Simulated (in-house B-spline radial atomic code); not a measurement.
# Lv⁴¹⁺: binding energies from hole states

How tightly is each shell of Lv⁴¹⁺ bound, and how much do the other electrons relax when one leaves?

Program: in-house B-spline radial atomic code version 1. Level of theory: Dirac-Hartree-Fock, average of configuration, Fermi nucleus, basis-set limit. These are calculated values, not measurements, unless marked.

### 1 The atom as given

* element: livermorium (Z = 116)
* charge: +41
* electrons: 75
* configuration: [Xe] 4f14 5d7
* Hamiltonian: Dirac-Coulomb
* nucleus: Fermi, rms radius 6.123 fm

The outer shells:

[Xe] 4f14 5d7
```
[Xe] core
4f [↑↓][↑↓][↑↓][↑↓][↑↓][↑↓][↑↓]
5d [↑↓][↑↓][↑ ][↑ ][↑ ]
```

The boxes draw the filling by Hund's rule, which heavy ions in jj coupling don't follow; these runs average over all states of the configuration.

The configuration is taken from the isoelectronic series, and need not be the lowest at this charge.

Input settings:

```ini
Z = 116
electrons = 75.0
configuration = [Xe] 4f14 5d7
hamiltonian = dirac
method = hf
spin_polarised = False
nucleus = fermi
rms_radius = 6.122588435307758
mass_number = 293
atomic_mass = 293.204583
speed_of_light = 137.035999084
```

From the earlier run of the reference: total energy -51372.492680 hartree. Levels, eight at most:

```
orbital  occupation  energy (eV)  <r> (bohr)
  4d5/2           6     -3132.65      0.2538
  4f5/2           6     -2598.11      0.2319
  4f7/2           8     -2552.91      0.2370
  5s1/2           2     -2250.36      0.4084
  5p1/2           2     -2121.75      0.4105
  5p3/2           4     -1802.40      0.4771
  5d3/2         2.8     -1609.45      0.4859
  5d5/2         4.2     -1560.38      0.5027
```

### 2 The 3d3/2 hole

In configurations, a minus sign after the shell means j = l − 1/2 and a plus sign j = l + 1/2; the count of electrons follows.

Changes to the settings of step 1:

```diff
@@ -1,4 +1,4 @@
 Z = 116
-electrons = 75.0
-configuration = [Xe] 4f14 5d7
+electrons = 74.0
+configuration = 1s2 2s2 2p6 3s2 3p6 3d-3 3d+6 4s2 4p6 4d10 4f14 5s2 5p6 5d7
 hamiltonian = dirac
```

Results of the run (chosen fields of its result record, rounded):

```text
{
  "status": "converged",
  "iterations": 9,
  "energy [hartree]": {"total": -51049.4383194, "kinetic": 76553.0630533, "nuclear": -140506.949058, "coulomb": 13552.0035581, "exact_exchange": -647.555873243},
  "breit [hartree]": {"gaunt": 100.8074, "retardation": -10.00093, "frequency_dependence": -2.984243},
  "qed [hartree]": {"uehling": -40.73406, "wichmann_kroll": 2.615892},
  "recoil [hartree]": 0.04433048,
  "orbitals [hartree, bohr; first row names the columns]": [
    ["name", "occ", "eps", "<r>"],
    ["1s1/2", 2.0, -7856.3488, 0.0091518],
    ["2s1/2", 2.0, -1682.5515, 0.037462],
    ["2p1/2", 2.0, -1644.105, 0.028683],
    ["2p3/2", 4.0, -1154.3969, 0.042793],
    ["3s1/2", 2.0, -500.79624, 0.099683],
    ["3p1/2", 2.0, -481.23616, 0.091718],
    ["3p3/2", 4.0, -360.82658, 0.11652],
    ["3d3/2", 3.0, -330.81085, 0.099396],
    ["3d5/2", 6.0, -311.27097, 0.10569],
    ["4s1/2", 2.0, -185.13335, 0.2125],
    ["4p1/2", 2.0, -175.49908, 0.20739],
    ["4p3/2", 4.0, -139.52167, 0.25004],
    ["4d3/2", 4.0, -124.40888, 0.24016],
    ["4d5/2", 6.0, -118.82228, 0.25131],
    ["4f5/2", 6.0, -99.220357, 0.22896],
    ["4f7/2", 8.0, -97.622963, 0.23367],
    ["5s1/2", 2.0, -85.262707, 0.40473],
    ["5p1/2", 2.0, -80.529706, 0.40643],
    ["5p3/2", 4.0, -68.515976, 0.47188],
    ["5d3/2", 2.8, -61.406581, 0.47953],
    ["5d5/2", 4.2, -59.559327, 0.49573]
  ],
  "sum_r [bohr^k]": {"-1": 1212.567, "1": 16.58908, "2": 5.900896},
  "energy_minus_base [hartree]": 323.054361
}
```

Wall time 0.94 s (1 thread, shared host).

energy_minus_base is the energy less that of the reference run.

### 3 The 3d5/2 hole

Changes to the settings of step 2:

```diff
@@ -2,3 +2,3 @@
 electrons = 74.0
-configuration = 1s2 2s2 2p6 3s2 3p6 3d-3 3d+6 4s2 4p6 4d10 4f14 5s2 5p6 5d7
+configuration = 1s2 2s2 2p6 3s2 3p6 3d-4 3d+5 4s2 4p6 4d10 4f14 5s2 5p6 5d7
 hamiltonian = dirac
```

Main fields:

```text
{
  "status": "converged",
  "iterations": 9,
  "energy [hartree]": {"total": -51068.8123206, "kinetic": 76612.8326797, "nuclear": -140596.844079, "coulomb": 13563.3420859, "exact_exchange": -648.143007187},
  "breit [hartree]": {"gaunt": 101.0772, "retardation": -10.00625, "frequency_dependence": -2.970527},
  "qed [hartree]": {"uehling": -40.73116, "wichmann_kroll": 2.615722},
  "recoil [hartree]": 0.04427305,
  "orbitals [hartree, bohr; first row names the columns]": [
    ["name", "occ", "eps", "<r>"],
    ["1s1/2", 2.0, -7855.5549, 0.0091518],
    ["2s1/2", 2.0, -1681.9099, 0.037466],
    ["2p1/2", 2.0, -1643.6408, 0.028693],
    ["2p3/2", 4.0, -1153.5849, 0.042793],
    ["3s1/2", 2.0, -500.57934, 0.099708],
    ["3p1/2", 2.0, -481.65265, 0.091733],
    ["3p3/2", 4.0, -360.41674, 0.11658],
    ["3d3/2", 4.0, -330.71559, 0.099159],
    ["3d5/2", 5.0, -310.99592, 0.10614],
    ["4s1/2", 2.0, -185.09126, 0.21254],
    ["4p1/2", 2.0, -175.50972, 0.20739],
    ["4p3/2", 4.0, -139.47106, 0.25011],
    ["4d3/2", 4.0, -124.48201, 0.24042],
    ["4d5/2", 6.0, -118.72325, 0.2511],
    ["4f5/2", 6.0, -99.345522, 0.22867],
    ["4f7/2", 8.0, -97.514762, 0.23399],
    ["5s1/2", 2.0, -85.250882, 0.40478],
    ["5p1/2", 2.0, -80.529257, 0.40645],
    ["5p3/2", 4.0, -68.500409, 0.47198],
    ["5d3/2", 2.8, -61.411401, 0.47931],
    ["5d5/2", 4.2, -59.531156, 0.496]
  ],
  "sum_r [bohr^k]": {"-1": 1213.342, "1": 16.58655, "2": 5.902092},
  "energy_minus_base [hartree]": 303.68036
}
```

Wall time 0.95 s (1 thread, shared host).

### 4 The 4s hole

Changes to the settings of step 3:

```diff
@@ -2,3 +2,3 @@
 electrons = 74.0
-configuration = 1s2 2s2 2p6 3s2 3p6 3d-4 3d+5 4s2 4p6 4d10 4f14 5s2 5p6 5d7
+configuration = 1s2 2s2 2p6 3s2 3p6 3d10 4s1 4p6 4d10 4f14 5s2 5p6 5d7
 hamiltonian = dirac
```

Main fields:

```text
{
  "status": "converged",
  "iterations": 9,
  "energy [hartree]": {"total": -51191.7944889, "kinetic": 76569.3037773, "nuclear": -140767.794502, "coulomb": 13658.474685, "exact_exchange": -651.778449062},
  "breit [hartree]": {"gaunt": 101.3376, "retardation": -10.05486, "frequency_dependence": -2.989535},
  "qed [hartree]": {"uehling": -40.4998, "wichmann_kroll": 2.602398},
  "recoil [hartree]": 0.0437676,
  "orbitals [hartree, bohr; first row names the columns]": [
    ["name", "occ", "eps", "<r>"],
    ["1s1/2", 2.0, -7852.5572, 0.0091516],
    ["2s1/2", 2.0, -1678.3095, 0.037473],
    ["2p1/2", 2.0, -1640.1407, 0.028692],
    ["2p3/2", 4.0, -1150.2304, 0.042811],
    ["3s1/2", 2.0, -498.20327, 0.099945],
    ["3p1/2", 2.0, -479.06947, 0.091909],
    ["3p3/2", 4.0, -358.68916, 0.11682],
    ["3d3/2", 4.0, -328.1881, 0.099482],
    ["3d5/2", 6.0, -308.69934, 0.1061],
    ["4s1/2", 1.0, -184.57223, 0.21365],
    ["4p1/2", 2.0, -174.46175, 0.20809],
    ["4p3/2", 4.0, -138.75806, 0.25108],
    ["4d3/2", 4.0, -123.85113, 0.2415],
    ["4d5/2", 6.0, -118.21403, 0.25249],
    ["4f5/2", 6.0, -98.79176, 0.23017],
    ["4f7/2", 8.0, -97.100835, 0.23519],
    ["5s1/2", 2.0, -85.019997, 0.40528],
    ["5p1/2", 2.0, -80.347076, 0.40732],
    ["5p3/2", 4.0, -68.347721, 0.47291],
    ["5d3/2", 2.8, -61.258344, 0.48049],
    ["5d5/2", 4.2, -59.40221, 0.49703]
  ],
  "sum_r [bohr^k]": {"-1": 1214.808, "1": 16.53468, "2": 5.89997},
  "energy_minus_base [hartree]": 180.698191
}
```

It took 0.99 s on 1 thread, shared host.

### 5 The 4p1/2 hole

Changes to the settings of step 4:

```diff
@@ -2,3 +2,3 @@
 electrons = 74.0
-configuration = 1s2 2s2 2p6 3s2 3p6 3d10 4s1 4p6 4d10 4f14 5s2 5p6 5d7
+configuration = 1s2 2s2 2p6 3s2 3p6 3d10 4s2 4p-1 4p+4 4d10 4f14 5s2 5p6 5d7
 hamiltonian = dirac
```

Main fields:

```text
{
  "status": "converged",
  "iterations": 9,
  "energy [hartree]": {"total": -51201.4986706, "kinetic": 76578.4117407, "nuclear": -140781.036654, "coulomb": 13653.3576868, "exact_exchange": -652.231444336},
  "breit [hartree]": {"gaunt": 101.1124, "retardation": -10.04978, "frequency_dependence": -3.007679},
  "qed [hartree]": {"uehling": -40.63809, "wichmann_kroll": 2.608752},
  "recoil [hartree]": 0.04439034,
  "orbitals [hartree, bohr; first row names the columns]": [
    ["name", "occ", "eps", "<r>"],
    ["1s1/2", 2.0, -7853.1432, 0.0091512],
    ["2s1/2", 2.0, -1678.6398, 0.037467],
    ["2p1/2", 2.0, -1640.2214, 0.028695],
    ["2p3/2", 4.0, -1150.439, 0.042809],
    ["3s1/2", 2.0, -498.45366, 0.099856],
    ["3p1/2", 2.0, -478.99885, 0.091985],
    ["3p3/2", 4.0, -358.81117, 0.11682],
    ["3d3/2", 4.0, -328.23784, 0.099458],
    ["3d5/2", 6.0, -308.80078, 0.10609],
    ["4s1/2", 2.0, -184.146, 0.21316],
    ["4p1/2", 1.0, -174.95854, 0.20864],
    ["4p3/2", 4.0, -138.99202, 0.25086],
    ["4d3/2", 4.0, -123.65579, 0.24166],
    ["4d5/2", 6.0, -118.31208, 0.25236],
    ["4f5/2", 6.0, -98.739553, 0.23015],
    ["4f7/2", 8.0, -97.159, 0.23511],
    ["5s1/2", 2.0, -85.083997, 0.4055],
    ["5p1/2", 2.0, -80.287559, 0.40701],
    ["5p3/2", 4.0, -68.377062, 0.4728],
    ["5d3/2", 2.8, -61.241932, 0.48052],
    ["5d5/2", 4.2, -59.416601, 0.49695]
  ],
  "sum_r [bohr^k]": {"-1": 1214.928, "1": 16.53704, "2": 5.900036},
  "energy_minus_base [hartree]": 170.99401
}
```

Run time: 1 s. Hardware: 1 thread, shared host.

Radial density 4πr²n(r) and radial functions P(r) = rR(r):

```
r (bohr)      4πr²n    4p3/2    5d5/2
 0.00101      94.40   0.0159   0.0001
 0.00149      130.5   0.0313   0.0002
 0.00221      170.6   0.0612   0.0006
 0.00327      205.0   0.1166   0.0017
 0.00484      220.6   0.2156   0.0050
 0.00716      208.7   0.3793   0.0140
  0.0106      183.6   0.6198   0.0381
  0.0157      186.3   0.8970   0.0974
  0.0232      225.7   1.0471   0.2253
  0.0344      228.9   0.7533   0.4543
  0.0509      196.1  -0.2118   0.7231
  0.0754      234.2  -1.3115   0.7440
   0.112      201.0  -1.0040   0.0924
   0.165      167.5   1.0700  -0.9047
   0.245      157.2   2.3534  -0.7375
   0.362      70.79   1.3349   0.9779
   0.536      39.99   0.2427   1.6771
   0.794      3.986   0.0108   0.6492
    1.17    0.02474   0.0001   0.0582
    1.74  2.285e-06   0.0000   0.0006
```

Clear maxima of the radial density (full grid of the record): 0.0048, 0.028, 0.092, 0.20 bohr.

X-ray form factor of the spherical density:

```
sinθ/λ (1/Å)  f (electrons)
           0         74.000
         0.1         73.568
         0.2         72.298
         0.3         70.270
         0.4         67.608
         0.6         60.996
         0.8         53.728
           1         46.838
         1.4         36.004
         1.8         28.732
         2.5         20.330
           4         12.600
           6          8.043
```

### 6 The 4p3/2 hole

Changes to the settings of step 5:

```diff
@@ -2,3 +2,3 @@
 electrons = 74.0
-configuration = 1s2 2s2 2p6 3s2 3p6 3d10 4s2 4p-1 4p+4 4d10 4f14 5s2 5p6 5d7
+configuration = 1s2 2s2 2p6 3s2 3p6 3d10 4s2 4p-2 4p+3 4d10 4f14 5s2 5p6 5d7
 hamiltonian = dirac
```

Main fields:

```text
{
  "status": "converged",
  "iterations": 9,
  "energy [hartree]": {"total": -51236.8739356, "kinetic": 76748.7507285, "nuclear": -141012.810605, "coulomb": 13681.123855, "exact_exchange": -653.937913682},
  "breit [hartree]": {"gaunt": 101.4582, "retardation": -10.05633, "frequency_dependence": -2.935716},
  "qed [hartree]": {"uehling": -40.7159, "wichmann_kroll": 2.614605},
  "recoil [hartree]": 0.04388548,
  "orbitals [hartree, bohr; first row names the columns]": [
    ["name", "occ", "eps", "<r>"],
    ["1s1/2", 2.0, -7851.7596, 0.0091516],
    ["2s1/2", 2.0, -1677.8468, 0.037471],
    ["2p1/2", 2.0, -1639.5665, 0.028693],
    ["2p3/2", 4.0, -1149.6614, 0.042816],
    ["3s1/2", 2.0, -497.86443, 0.099893],
    ["3p1/2", 2.0, -478.62251, 0.09192],
    ["3p3/2", 4.0, -358.22203, 0.11697],
    ["3d3/2", 4.0, -327.74157, 0.099509],
    ["3d5/2", 6.0, -308.24429, 0.10613],
    ["4s1/2", 2.0, -183.92524, 0.21317],
    ["4p1/2", 2.0, -174.47243, 0.20818],
    ["4p3/2", 3.0, -138.8214, 0.25184],
    ["4d3/2", 4.0, -123.69744, 0.2417],
    ["4d5/2", 6.0, -117.93514, 0.25272],
    ["4f5/2", 6.0, -98.575428, 0.23056],
    ["4f7/2", 8.0, -96.850683, 0.23556],
    ["5s1/2", 2.0, -85.00219, 0.40593],
    ["5p1/2", 2.0, -80.290914, 0.40764],
    ["5p3/2", 4.0, -68.295232, 0.47253],
    ["5d3/2", 2.8, -61.218638, 0.48084],
    ["5d5/2", 4.2, -59.358327, 0.49741]
  ],
  "sum_r [bohr^k]": {"-1": 1216.928, "1": 16.51019, "2": 5.889474},
  "energy_minus_base [hartree]": 135.618745
}
```

Run time: 0.97 s. Hardware: 1 thread, shared host.

### 7 The 4d3/2 hole

Changes to the settings of step 6:

```diff
@@ -2,3 +2,3 @@
 electrons = 74.0
-configuration = 1s2 2s2 2p6 3s2 3p6 3d10 4s2 4p-2 4p+3 4d10 4f14 5s2 5p6 5d7
+configuration = 1s2 2s2 2p6 3s2 3p6 3d10 4s2 4p6 4d-3 4d+6 4f14 5s2 5p6 5d7
 hamiltonian = dirac
```

Main fields:

```text
{
  "status": "converged",
  "iterations": 9,
  "energy [hartree]": {"total": -51252.0667418, "kinetic": 76766.6476416, "nuclear": -141040.298011, "coulomb": 13676.2528156, "exact_exchange": -654.669187511},
  "breit [hartree]": {"gaunt": 101.5495, "retardation": -10.08544, "frequency_dependence": -2.982481},
  "qed [hartree]": {"uehling": -40.71624, "wichmann_kroll": 2.614765},
  "recoil [hartree]": 0.04394394,
  "orbitals [hartree, bohr; first row names the columns]": [
    ["name", "occ", "eps", "<r>"],
    ["1s1/2", 2.0, -7851.6128, 0.0091518],
    ["2s1/2", 2.0, -1677.9779, 0.037472],
    ["2p1/2", 2.0, -1639.5555, 0.028694],
    ["2p3/2", 4.0, -1149.8674, 0.042814],
    ["3s1/2", 2.0, -498.03796, 0.099877],
    ["3p1/2", 2.0, -478.72279, 0.091919],
    ["3p3/2", 4.0, -358.41947, 0.11686],
    ["3d3/2", 4.0, -327.77963, 0.099608],
    ["3d5/2", 6.0, -308.41128, 0.10612],
    ["4s1/2", 2.0, -184.17594, 0.2132],
    ["4p1/2", 2.0, -174.29756, 0.20813],
    ["4p3/2", 4.0, -138.85755, 0.251],
    ["4d3/2", 3.0, -123.74132, 0.23887],
    ["4d5/2", 6.0, -118.16577, 0.25259],
    ["4f5/2", 6.0, -98.470702, 0.2304],
    ["4f7/2", 8.0, -96.966264, 0.23548],
    ["5s1/2", 2.0, -85.03805, 0.40575],
    ["5p1/2", 2.0, -80.280353, 0.40768],
    ["5p3/2", 4.0, -68.341046, 0.47306],
    ["5d3/2", 2.8, -61.209863, 0.48381],
    ["5d5/2", 4.2, -59.380214, 0.49727]
  ],
  "sum_r [bohr^k]": {"-1": 1217.165, "1": 16.51538, "2": 5.890855},
  "energy_minus_base [hartree]": 120.425939
}
```

Run time: 0.95 s. Hardware: 1 thread, shared host.

### 8 The 4d5/2 hole

Changes to the settings of step 7:

```diff
@@ -2,3 +2,3 @@
 electrons = 74.0
-configuration = 1s2 2s2 2p6 3s2 3p6 3d10 4s2 4p6 4d-3 4d+6 4f14 5s2 5p6 5d7
+configuration = 1s2 2s2 2p6 3s2 3p6 3d10 4s2 4p6 4d-4 4d+5 4f14 5s2 5p6 5d7
 hamiltonian = dirac
```

Main fields:

```text
{
  "status": "converged",
  "iterations": 9,
  "energy [hartree]": {"total": -51257.6099066, "kinetic": 76783.8632583, "nuclear": -141069.326217, "coulomb": 13682.8628927, "exact_exchange": -655.00984078},
  "breit [hartree]": {"gaunt": 101.6209, "retardation": -10.0862, "frequency_dependence": -2.978216},
  "qed [hartree]": {"uehling": -40.71533, "wichmann_kroll": 2.614712},
  "recoil [hartree]": 0.0439288,
  "orbitals [hartree, bohr; first row names the columns]": [
    ["name", "occ", "eps", "<r>"],
    ["1s1/2", 2.0, -7851.3569, 0.0091518],
    ["2s1/2", 2.0, -1677.769, 0.037473],
    ["2p1/2", 2.0, -1639.3969, 0.028696],
    ["2p3/2", 4.0, -1149.6154, 0.042815],
    ["3s1/2", 2.0, -497.91037, 0.099883],
    ["3p1/2", 2.0, -478.63031, 0.091919],
    ["3p3/2", 4.0, -358.28706, 0.11686],
    ["3d3/2", 4.0, -327.7709, 0.099503],
    ["3d5/2", 6.0, -308.2195, 0.10623],
    ["4s1/2", 2.0, -184.11087, 0.21323],
    ["4p1/2", 2.0, -174.52314, 0.20821],
    ["4p3/2", 4.0, -138.667, 0.2511],
    ["4d3/2", 4.0, -123.73735, 0.24169],
    ["4d5/2", 5.0, -118.09029, 0.25188],
    ["4f5/2", 6.0, -98.579762, 0.23055],
    ["4f7/2", 8.0, -96.784424, 0.23553],
    ["5s1/2", 2.0, -85.017236, 0.40584],
    ["5p1/2", 2.0, -80.294647, 0.40761],
    ["5p3/2", 4.0, -68.316879, 0.4732],
    ["5d3/2", 2.8, -61.219426, 0.48085],
    ["5d5/2", 4.2, -59.338816, 0.49837]
  ],
  "sum_r [bohr^k]": {"-1": 1217.415, "1": 16.50857, "2": 5.887905},
  "energy_minus_base [hartree]": 114.882774
}
```

It took 0.96 s on 1 thread, shared host.

### 9 Results

| hole | ΔSCF (eV) | −ε of the parent (eV) | −ε less ΔSCF (eV) |
| --- | --- | --- | --- |
| 3d3/2 | 8790.76 | 8818.98 | 28.22 |
| 3d5/2 | 8263.56 | 8289.78 | 26.22 |
| 4s | 4917.05 | 4925.91 | 8.86 |
| 4p1/2 | 4652.98 | 4662.37 | 9.39 |
| 4p3/2 | 3690.37 | 3696.83 | 6.45 |
| 4d3/2 | 3276.96 | 3284.29 | 7.33 |
| 4d5/2 | 3126.12 | 3132.65 | 6.53 |

What this shows: Koopmans' values overshoot, as they freeze the orbitals; relaxation lowers the cost by 28.2 eV for 3d3/2 and 6.53 eV for 4d5/2. The spin-orbit splitting of the 3d hole is 527.19 eV. Two partly filled shells share a symmetry and can mix in the average, which may lower the energy, in these hole states: 3d3/2; 3d5/2; 4d3/2; 4d5/2. Values are for the free ion, measured from the vacuum level.
